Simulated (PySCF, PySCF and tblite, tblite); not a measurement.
# C6H10ClF: a path driven as ring inversion, and NMR exchange, part 2 of 3

PySCF and tblite. Atoms count from 0.

## 12. Shieldings, saddle of leg 1: PBE0/pcSseg-1

The job: settings as JSON, then the geometry in Å.

```
{"job": {"kind": "nmr", "xc": "PBE0", "basis": "pcSseg-1", "pop": false}, "charge": 0, "multiplicity": 1}
F      0.441313     2.512870     0.839346
C      0.128593     1.495677    -0.047483
C     -1.149834     0.812407     0.407533
C     -1.350412    -0.429775    -0.447584
C     -0.330815    -1.481006    -0.026644
C      1.114746    -0.960222    -0.014282
Cl     1.895884    -1.522890     1.514405
C      1.341523     0.556337    -0.160240
H     -0.044655     2.002264    -1.006623
H     -1.984738     1.507616     0.311332
H     -1.055155     0.534928     1.458701
H     -2.354201    -0.832170    -0.309190
H     -1.230968    -0.174838    -1.502791
H     -0.392971    -2.349343    -0.684361
H     -0.592888    -1.815728     0.978524
H      1.690528    -1.461458    -0.795200
H      2.050095     0.872660     0.607651
H      1.823955     0.732671    -1.123094
```

What it wrote:

```text
coarse grid: 15432 points
cycle   1  E = -793.9955128380  dE =  9.132e-01  |g| = 5.527e-01  |ddm| = 3.684e+00
cycle   2  E = -793.9698842686  dE =  2.563e-02  |g| = 7.199e-01  |ddm| = 1.037e+00
cycle   3  E = -794.0572273571  dE = -8.734e-02  |g| = 7.257e-02  |ddm| = 5.797e-01
cycle   4  E = -794.0580609987  dE = -8.336e-04  |g| = 3.500e-02  |ddm| = 7.933e-02
cycle   5  E = -794.0583189688  dE = -2.580e-04  |g| = 6.095e-03  |ddm| = 3.407e-02
cycle   6  E = -794.0583270132  dE = -8.044e-06  |g| = 1.938e-03  |ddm| = 8.729e-03
final grid: 144320 points
cycle   7  E = -794.1138935108  dE = -5.507e-05  |g| = 1.022e-02  |ddm| = 3.622e-02
cycle   8  E = -794.1138715197  dE =  2.199e-05  |g| = 1.418e-02  |ddm| = 2.099e-02
cycle   9  E = -794.1139191782  dE = -4.766e-05  |g| = 1.379e-03  |ddm| = 1.270e-02
cycle  10  E = -794.1139194845  dE = -3.063e-07  |g| = 3.722e-04  |ddm| = 1.480e-03
cycle  11  E = -794.1139195091  dE = -2.452e-08  |g| = 5.841e-05  |ddm| = 3.133e-04
cycle  12  E = -794.1139195097  dE = -6.714e-10  |g| = 1.749e-05  |ddm| = 7.648e-05
converged SCF energy = -794.1139195097

GIAO shielding tensors (ppm)
atom      isotropic    diamagn.    paramagn.     s11        s22        s33       span
  0 F      350.831     471.636    -120.805    296.806    369.993    385.695     88.889
  1 C       94.031     241.756    -147.725     55.202     77.830    149.060     93.859
  2 C      153.498     247.653     -94.155    144.149    154.797    161.548     17.399
  3 C      163.745     248.068     -84.323    155.195    165.162    170.879     15.684
  4 C      147.572     245.318     -97.746    121.274    152.715    168.726     47.451
  5 C      128.968     242.876    -113.909     98.437    129.692    158.774     60.338
  6 Cl     659.279    1146.277    -486.998    320.236    629.670   1027.930    707.694
  7 C      143.624     244.823    -101.199    111.485    153.479    165.907     54.422
  8 H       26.800      29.367      -2.567     24.029     26.532     29.841      5.812
  9 H       29.515      29.198       0.317     25.111     27.540     35.892     10.781
 10 H       30.065      29.968       0.097     27.406     28.872     33.918      6.511
 11 H       30.066      29.323       0.743     24.664     27.638     37.895     13.231
 12 H       30.834      30.781       0.053     27.019     28.513     36.969      9.950
 13 H       29.199      29.285      -0.086     24.472     28.254     34.871     10.399
 14 H       29.783      29.728       0.055     24.463     31.046     33.841      9.378
 15 H       27.340      29.267      -1.927     23.836     25.791     32.394      8.558
 16 H       29.121      29.105       0.016     23.903     31.030     32.431      8.528
 17 H       28.836      29.312      -0.476     24.036     28.341     34.132     10.095
```

Wall time 32 s (1 thread of Arm Neoverse V2, shared host); peak memory 0.92 GiB.

This run: HOMO -8.24 eV, LUMO 0.38 eV; dipole 3.26 D.

The fields below are evaluated on a grid from the run's orbitals.

Frontier orbitals at PBE0/pcSseg-1, with the share of their density that lies nearest to each atom:

| orbital | energy (eV) | lies on |
| --- | --- | --- |
| HOMO | -8.24 | Cl6 64 %; H15 8 % |
| LUMO | 0.38 | Cl6 30 %; C5 23 %; H14, H15, H16 about 7 % each |

ELF in a plane through or near 6 of the atoms.

Ten even steps from '0' (0.00) to '9' (1.00):
```
0000000000000000000000000000
0000000000000000000000000000
0000000000000000000000000000
0000000000000010000000000000
0000000000002576200000000000
0000000000004788400011000000
0000000011124667300244210000
0000000266578344853345310000
0000001374739868712422210000
0000000146664214412410000000
0000001256673113787300000000
0000148984439778646775100000
0000169997487238768999500000
0000026653137766327999500000
0000000000059999200243000000
0000000000179999300000000000
0000000000039997100000000000
0000000000000000000000000000
0000000000000000000000000000
0000000000000000000000000000
```
The map spans 9.7 Å across and 10.2 Å up, centred on the molecule. Atoms in the plane (x, y in Å): C1 (1.4, 0.6), C3 (0.0, -1.4), C4 (-1.3, -0.8), C5 (-1.3, 0.8), C7 (0.1, 1.4), H11 (-0.1, -2.5).

On the surface of density 0.002 e/bohr³ the electrostatic potential runs from -1.10 V near F0 to 1.07 V near H15.

## 13. Shieldings, end: PBE0/pcSseg-1

The job: settings as JSON, then the geometry in Å.

```
{"job": {"kind": "nmr", "xc": "PBE0", "basis": "pcSseg-1", "pop": false}, "charge": 0, "multiplicity": 1}
F      0.275461     1.565403     1.594701
C      0.239411     1.433296     0.220982
C     -1.144278     0.947449    -0.198398
C     -1.362872    -0.496996     0.240363
C     -0.306591    -1.402760    -0.383480
C      1.092975    -0.977641     0.040468
Cl     1.323030    -1.323976     1.788669
C      1.355999     0.498435    -0.245893
H      0.427279     2.444852    -0.166966
H     -1.225279     1.030320    -1.283927
H     -1.895832     1.596051     0.254475
H     -1.292033    -0.555353     1.327431
H     -2.359119    -0.828155    -0.055532
H     -0.366388    -1.343902    -1.473786
H     -0.476643    -2.439118    -0.088982
H      1.847548    -1.584500    -0.467766
H      2.291237     0.802800     0.227807
H      1.462729     0.621608    -1.326039
```

What it wrote:

```text
coarse grid: 15432 points
cycle   1  E = -794.0110680217  dE =  9.427e-01  |g| = 5.555e-01  |ddm| = 3.680e+00
cycle   2  E = -793.9835662950  dE =  2.750e-02  |g| = 7.282e-01  |ddm| = 1.082e+00
cycle   3  E = -794.0749387816  dE = -9.137e-02  |g| = 7.180e-02  |ddm| = 6.075e-01
cycle   4  E = -794.0757167503  dE = -7.780e-04  |g| = 3.371e-02  |ddm| = 7.471e-02
cycle   5  E = -794.0759417530  dE = -2.250e-04  |g| = 6.277e-03  |ddm| = 3.107e-02
cycle   6  E = -794.0759500007  dE = -8.248e-06  |g| = 1.925e-03  |ddm| = 8.789e-03
final grid: 144320 points
cycle   7  E = -794.1305982792  dE = -5.175e-05  |g| = 1.040e-02  |ddm| = 3.195e-02
cycle   8  E = -794.1305756365  dE =  2.264e-05  |g| = 1.455e-02  |ddm| = 2.128e-02
cycle   9  E = -794.1306242241  dE = -4.859e-05  |g| = 1.166e-03  |ddm| = 1.271e-02
cycle  10  E = -794.1306244433  dE = -2.192e-07  |g| = 3.673e-04  |ddm| = 1.350e-03
cycle  11  E = -794.1306244692  dE = -2.584e-08  |g| = 5.420e-05  |ddm| = 3.311e-04
cycle  12  E = -794.1306244698  dE = -5.978e-10  |g| = 1.304e-05  |ddm| = 7.159e-05
converged SCF energy = -794.1306244698

GIAO shielding tensors (ppm)
atom      isotropic    diamagn.    paramagn.     s11        s22        s33       span
  0 F      377.161     474.149     -96.987    315.220    402.880    413.384     98.163
  1 C       97.580     239.755    -142.175     63.350     78.494    150.896     87.547
  2 C      152.087     247.611     -95.525    144.046    152.244    159.970     15.923
  3 C      169.400     245.726     -76.326    161.432    170.204    176.564     15.132
  4 C      149.336     246.466     -97.130    139.706    145.464    162.839     23.133
  5 C      126.576     245.037    -118.461     96.533    122.501    160.694     64.161
  6 Cl     779.961    1146.826    -366.865    537.676    743.937   1058.271    520.594
  7 C      145.426     247.539    -102.113    135.069    145.796    155.413     20.345
  8 H       26.716      28.581      -1.864     23.200     25.583     31.365      8.165
  9 H       30.496      30.280       0.216     26.978     28.054     36.458      9.480
 10 H       29.526      28.796       0.730     25.267     27.097     36.215     10.949
 11 H       29.063      29.134      -0.071     25.774     28.648     32.768      6.993
 12 H       30.362      29.047       1.315     24.788     28.017     38.280     13.491
 13 H       30.175      30.226      -0.051     26.252     27.838     36.436     10.184
 14 H       29.656      29.358       0.298     25.142     27.881     35.943     10.801
 15 H       27.420      29.611      -2.191     22.442     26.163     33.656     11.214
 16 H       29.206      28.960       0.246     25.310     27.705     34.604      9.294
 17 H       30.111      30.214      -0.103     26.653     27.450     36.231      9.578
```

Wall time 27 s (1 thread of Arm Neoverse V2, shared host); peak memory 0.89 GiB.

Key values: HOMO -8.02 eV, LUMO 0.95 eV; dipole 3.61 D.

## 14. Single-point energy, minimum 1: PBE0/pcSseg-1

The job: settings as JSON, then the geometry in Å.

```
{"job": {"kind": "sp", "xc": "PBE0", "basis": "pcSseg-1", "pop": false}, "charge": 0, "multiplicity": 1}
F      0.445778     2.679480     0.007187
C      0.173379     1.365379    -0.327128
C     -1.026918     0.871115     0.466253
C     -1.430912    -0.529352    -0.008622
C     -0.231846    -1.323053    -0.544944
C      1.056828    -0.957610     0.176126
Cl     0.881959    -1.340945     1.924685
C      1.411525     0.517190    -0.023617
H     -0.051420     1.381675    -1.401548
H     -1.855440     1.570485     0.349221
H     -0.751732     0.852808     1.521402
H     -1.880184    -1.066260     0.826536
H     -2.181654    -0.456429    -0.796736
H     -0.081093    -1.109274    -1.605693
H     -0.422819    -2.392288    -0.445724
H      1.879808    -1.591993    -0.161258
H      1.880798     0.916013     0.877458
H      2.131256     0.610188    -0.839164
```

What it wrote:

```text
coarse grid: 15432 points
cycle   1  E = -794.0050306571  dE =  9.359e-01  |g| = 5.450e-01  |ddm| = 3.716e+00
cycle   2  E = -793.9815679700  dE =  2.346e-02  |g| = 7.030e-01  |ddm| = 1.068e+00
cycle   3  E = -794.0649855900  dE = -8.342e-02  |g| = 7.173e-02  |ddm| = 5.961e-01
cycle   4  E = -794.0657662504  dE = -7.807e-04  |g| = 3.575e-02  |ddm| = 7.897e-02
cycle   5  E = -794.0660348875  dE = -2.686e-04  |g| = 6.016e-03  |ddm| = 3.522e-02
cycle   6  E = -794.0660426142  dE = -7.727e-06  |g| = 1.907e-03  |ddm| = 8.857e-03
final grid: 144320 points
cycle   7  E = -794.1227113280  dE = -5.792e-05  |g| = 1.011e-02  |ddm| = 3.877e-02
cycle   8  E = -794.1226891516  dE =  2.218e-05  |g| = 1.423e-02  |ddm| = 2.080e-02
cycle   9  E = -794.1227359111  dE = -4.676e-05  |g| = 1.369e-03  |ddm| = 1.277e-02
cycle  10  E = -794.1227362056  dE = -2.945e-07  |g| = 3.784e-04  |ddm| = 1.523e-03
cycle  11  E = -794.1227362302  dE = -2.466e-08  |g| = 5.928e-05  |ddm| = 3.140e-04
cycle  12  E = -794.1227362309  dE = -6.933e-10  |g| = 1.694e-05  |ddm| = 8.274e-05
converged SCF energy = -794.1227362309
```

Run time: 13 s. Hardware: 1 thread of Arm Neoverse V2, shared host; peak memory 0.67 GiB.

In short: HOMO -8.25 eV, LUMO 0.77 eV; dipole 2.64 D.

**Single-point energy, saddle of leg 2: PBE0/pcSseg-1**

The job: settings as JSON, then the geometry in Å.

```
{"job": {"kind": "sp", "xc": "PBE0", "basis": "pcSseg-1", "pop": false}, "charge": 0, "multiplicity": 1}
F      0.346340     2.361914     0.977955
C      0.246037     1.474209    -0.086793
C     -1.190080     0.941123    -0.125754
C     -1.306438    -0.492470     0.370598
C     -0.367106    -1.358103    -0.456693
C      1.075656    -1.042645    -0.095268
Cl     1.463337    -1.907033     1.442147
C      1.388882     0.451509     0.080840
H      0.429063     2.097052    -0.971671
H     -1.557450     0.988930    -1.152915
H     -1.805304     1.608656     0.479544
H     -1.032184    -0.558486     1.424068
H     -2.336555    -0.833368     0.263283
H     -0.519958    -1.153155    -1.519623
H     -0.556133    -2.418624    -0.287088
H      1.753381    -1.484829    -0.828874
H      1.774756     0.604528     1.090762
H      2.193756     0.720793    -0.604519
```

What it wrote:

```text
coarse grid: 15432 points
cycle   1  E = -793.9946692467  dE =  9.183e-01  |g| = 5.630e-01  |ddm| = 3.680e+00
cycle   2  E = -793.9638679039  dE =  3.080e-02  |g| = 7.470e-01  |ddm| = 1.027e+00
cycle   3  E = -794.0587791990  dE = -9.491e-02  |g| = 7.286e-02  |ddm| = 5.733e-01
cycle   4  E = -794.0596203870  dE = -8.412e-04  |g| = 3.494e-02  |ddm| = 7.739e-02
cycle   5  E = -794.0598733148  dE = -2.529e-04  |g| = 6.232e-03  |ddm| = 3.258e-02
cycle   6  E = -794.0598816068  dE = -8.292e-06  |g| = 2.017e-03  |ddm| = 8.980e-03
final grid: 144320 points
cycle   7  E = -794.1153002516  dE = -5.256e-05  |g| = 1.045e-02  |ddm| = 3.528e-02
cycle   8  E = -794.1152773654  dE =  2.289e-05  |g| = 1.450e-02  |ddm| = 2.127e-02
cycle   9  E = -794.1153269914  dE = -4.963e-05  |g| = 1.345e-03  |ddm| = 1.282e-02
cycle  10  E = -794.1153272805  dE = -2.891e-07  |g| = 3.766e-04  |ddm| = 1.423e-03
cycle  11  E = -794.1153273060  dE = -2.550e-08  |g| = 5.657e-05  |ddm| = 3.145e-04
cycle  12  E = -794.1153273066  dE = -6.321e-10  |g| = 1.753e-05  |ddm| = 7.892e-05
converged SCF energy = -794.1153273066
```

It took 13 s on 1 thread of Arm Neoverse V2, shared host; peak memory 0.66 GiB.

In short: HOMO -8.32 eV, LUMO 0.57 eV; dipole 3.05 D.

## 15. Kinetics and line shapes

The job: settings as JSON, then the geometry in Å.

```
{"job": {"smiles": "F[C@@H]1CCC[C@H](Cl)C1", "charge": 0, "mult": 1, "motion": "ring", "what": "6-membered ring", "atoms": [1, 2, 3, 4, 5, 7], "ring": [1, 2, 3, 4, 5, 7], "study": "path", "level": {"kind": "nmr", "xc": "PBE0", "basis": "pcSseg-1"}, "fields": [90, 200, 250], "first": 3, "seed": 875, "kind": "path"}, "charge": 0, "multiplicity": 1}
F      0.449683     2.681539     0.358107
C      0.223826     1.431807    -0.187745
C     -1.148953     0.930239     0.242928
C     -1.387639    -0.469724    -0.314163
C     -0.292795    -1.429749     0.150140
C      1.068082    -0.906578    -0.285633
Cl     2.352655    -2.022091     0.280992
C      1.327310     0.483017     0.275789
H      0.264190     1.571542    -1.276494
H     -1.916373     1.620742    -0.110177
H     -1.187026     0.912240     1.333865
H     -2.359104    -0.836362     0.018695
H     -1.399503    -0.430765    -1.405714
H     -0.459571    -2.422821    -0.269347
H     -0.312943    -1.514483     1.238303
H      1.142729    -0.897498    -1.376849
H      1.327878     0.448374     1.367200
H      2.298794     0.856889    -0.051553
```

What it wrote:

```text
stationary points (kcal/mol above the start)
  n  kind          group   xTB      DFT    lowest mode
  0  minimum      C1       0.00     0.00     125.5
  1  saddle       C1       9.96    12.37    -102.7
  2  intermediate C1       5.20     6.40      78.0
  3  saddle       C1       9.08    11.41    -107.2
  4  minimum      C1       2.58     1.50     102.8

GFN2-xTB energies: T/K, barrier G, reaction G (kcal/mol), k forward, k back (1/s)
 150.00     9.92     2.60     0.0104       64.1
 200.00     9.98     2.63       44.8   3.38e+04
 250.00    10.08     2.68   6.51e+03   1.42e+06
 298.15    10.20     2.72   1.59e+05   1.57e+07
 350.00    10.35     2.78   1.82e+06    9.9e+07
 400.00    10.51     2.84   1.04e+07   3.69e+08
 500.00    10.89     2.97   1.16e+08    2.3e+09

PBE0/pcSseg-1 + D3(BJ) energies: T/K, barrier G, reaction G (kcal/mol), k forward, k back (1/s)
 150.00    12.33     1.52   3.24e-06   0.000524
 200.00    12.40     1.55      0.106       5.23
 250.00    12.50     1.59       52.3   1.29e+03
 298.15    12.61     1.64   2.79e+03   4.44e+04
 350.00    12.76     1.70   5.85e+04   6.71e+05
 400.00    12.93     1.76   5.15e+05   4.69e+06
 500.00    13.30     1.88   1.06e+07   7.03e+07
```

Barriers by level (kcal/mol; entropies in cal/(mol K)). Zero-point and thermal terms come from xTB in every row. ΔG‡ leaves symmetry out; the rate counts one path and all 2 saddles; effective ΔG‡, where given, is the barrier that would give that rate by Eyring's equation alone:

| level | ΔE‡ | with zero-point | ΔH‡ | ΔS‡ | ΔG‡ (298 K) | ΔE of reaction | k at 298 K (1/s) | effective ΔG‡ |
| --- | --- | --- | --- | --- | --- | --- | --- | --- |
| GFN2-xTB | 9.96 | 9.93 | 9.56 | -2.2 | 10.20 | 2.58 | 1.6e+05 | 10.36 |
| PBE0/pcSseg-1 + D3(BJ) | 12.37 | 12.34 | 11.97 | -2.2 | 12.61 | 1.50 | 2.8e+03 | 12.75 |

Sites that the driver pairs across this motion, and where their lines would merge (no couplings; faster rotations or exchange between molecules can average them sooner):

| nucleus | sites: shielding (ppm) | proton frequency (MHz) | spread (Hz) | coalescence (K) | lines at 298 K |
| --- | --- | --- | --- | --- | --- |
| 19F | F0: 371.3; F0 (end): 377.2 | 250 | 1389 | not given | – |
| 13C | C3: 161.6; C3 (end): 169.4 | 250 | 490 | not given | – |
| 13C | C7: 138.9; C7 (end): 145.4 | 250 | 410 | not given | – |
| 13C | C1: 93.3; C1 (end): 97.6 | 250 | 266 | not given | – |
| 1H | H17: 29.05; H17 (end): 30.11 | 250 | 266 | not given | – |
| 1H | H9: 29.60; H9 (end): 30.50 | 250 | 224 | not given | – |
| 1H | H10: 30.37; H10 (end): 29.53 | 250 | 210 | not given | – |
| 1H | H16: 30.03; H16 (end): 29.21 | 250 | 206 | not given | – |

A dash: the driver gave no coalescence for this row (it judged the minor form too scarce).

Rows that set an atom against itself at the end compare its shielding in the two forms.

## 16. Shieldings, start: PBE0/def2-SVP

The job: settings as JSON, then the geometry in Å.

```
{"job": {"kind": "nmr", "xc": "PBE0", "basis": "def2-SVP", "pop": false}, "charge": 0, "multiplicity": 1}
F      0.449683     2.681539     0.358107
C      0.223826     1.431807    -0.187745
C     -1.148953     0.930239     0.242928
C     -1.387639    -0.469724    -0.314163
C     -0.292795    -1.429749     0.150140
C      1.068082    -0.906578    -0.285633
Cl     2.352655    -2.022091     0.280992
C      1.327310     0.483017     0.275789
H      0.264190     1.571542    -1.276494
H     -1.916373     1.620742    -0.110177
H     -1.187026     0.912240     1.333865
H     -2.359104    -0.836362     0.018695
H     -1.399503    -0.430765    -1.405714
H     -0.459571    -2.422821    -0.269347
H     -0.312943    -1.514483     1.238303
H      1.142729    -0.897498    -1.376849
H      1.327878     0.448374     1.367200
H      2.298794     0.856889    -0.051553
```

What it wrote:

```text
coarse grid: 15432 points
cycle   1  E = -793.6459547177  dE =  8.771e-01  |g| = 5.465e-01  |ddm| = 4.274e+00
cycle   2  E = -793.6201280413  dE =  2.583e-02  |g| = 6.987e-01  |ddm| = 1.737e+00
cycle   3  E = -793.7071354723  dE = -8.701e-02  |g| = 7.402e-02  |ddm| = 1.026e+00
cycle   4  E = -793.7081251784  dE = -9.897e-04  |g| = 3.076e-02  |ddm| = 1.046e-01
cycle   5  E = -793.7083398043  dE = -2.146e-04  |g| = 6.912e-03  |ddm| = 4.440e-02
cycle   6  E = -793.7083514243  dE = -1.162e-05  |g| = 1.544e-03  |ddm| = 1.412e-02
cycle   7  E = -793.7083519451  dE = -5.208e-07  |g| = 5.056e-04  |ddm| = 2.889e-03
final grid: 144320 points
cycle   8  E = -793.8031204519  dE = -4.241e-05  |g| = 9.202e-03  |ddm| = 3.683e-02
cycle   9  E = -793.8031041629  dE =  1.629e-05  |g| = 1.280e-02  |ddm| = 2.317e-02
cycle  10  E = -793.8031408128  dE = -3.665e-05  |g| = 1.159e-03  |ddm| = 1.485e-02
cycle  11  E = -793.8031410909  dE = -2.781e-07  |g| = 2.380e-04  |ddm| = 2.218e-03
cycle  12  E = -793.8031411023  dE = -1.144e-08  |g| = 5.683e-05  |ddm| = 3.116e-04
cycle  13  E = -793.8031411031  dE = -7.494e-10  |g| = 1.555e-05  |ddm| = 8.772e-05
converged SCF energy = -793.8031411031

GIAO shielding tensors (ppm)
atom      isotropic    diamagn.    paramagn.     s11        s22        s33       span
  0 F      388.909     463.928     -75.019    371.619    389.129    405.980     34.362
  1 C      107.116     246.231    -139.115     71.665     90.664    159.020     87.355
  2 C      162.732     248.616     -85.884    154.459    163.824    169.914     15.455
  3 C      172.963     248.483     -75.520    165.260    172.254    181.376     16.116
  4 C      158.787     246.499     -87.711    146.996    156.403    172.963     25.967
  5 C      138.189     246.849    -108.660    108.343    133.758    172.465     64.121
  6 Cl     813.582    1144.836    -331.254    632.732    724.583   1083.432    450.700
  7 C      151.032     248.034     -97.001    130.757    148.805    173.535     42.778
  8 H       27.484      31.526      -4.042     24.400     28.131     29.921      5.521
  9 H       29.867      29.402       0.465     25.506     27.951     36.143     10.637
 10 H       30.608      31.819      -1.210     27.944     28.507     35.374      7.430
 11 H       30.117      29.148       0.969     24.704     28.030     37.618     12.914
 12 H       30.810      31.764      -0.955     26.773     28.783     36.873     10.100
 13 H       29.823      29.505       0.319     24.545     29.586     35.339     10.794
 14 H       30.551      31.442      -0.891     26.773     30.191     34.689      7.916
 15 H       28.411      31.430      -3.019     23.489     29.647     32.098      8.609
 16 H       30.235      31.609      -1.374     27.272     30.125     33.307      6.035
 17 H       29.283      29.664      -0.381     24.647     29.312     33.888      9.241
```

It took 20 s on 1 thread of Arm Neoverse V2, shared host; peak memory 0.79 GiB.

This run: HOMO -8.19 eV, LUMO 0.95 eV; dipole 2.22 D.

(Part 2 of 3 ends here.)
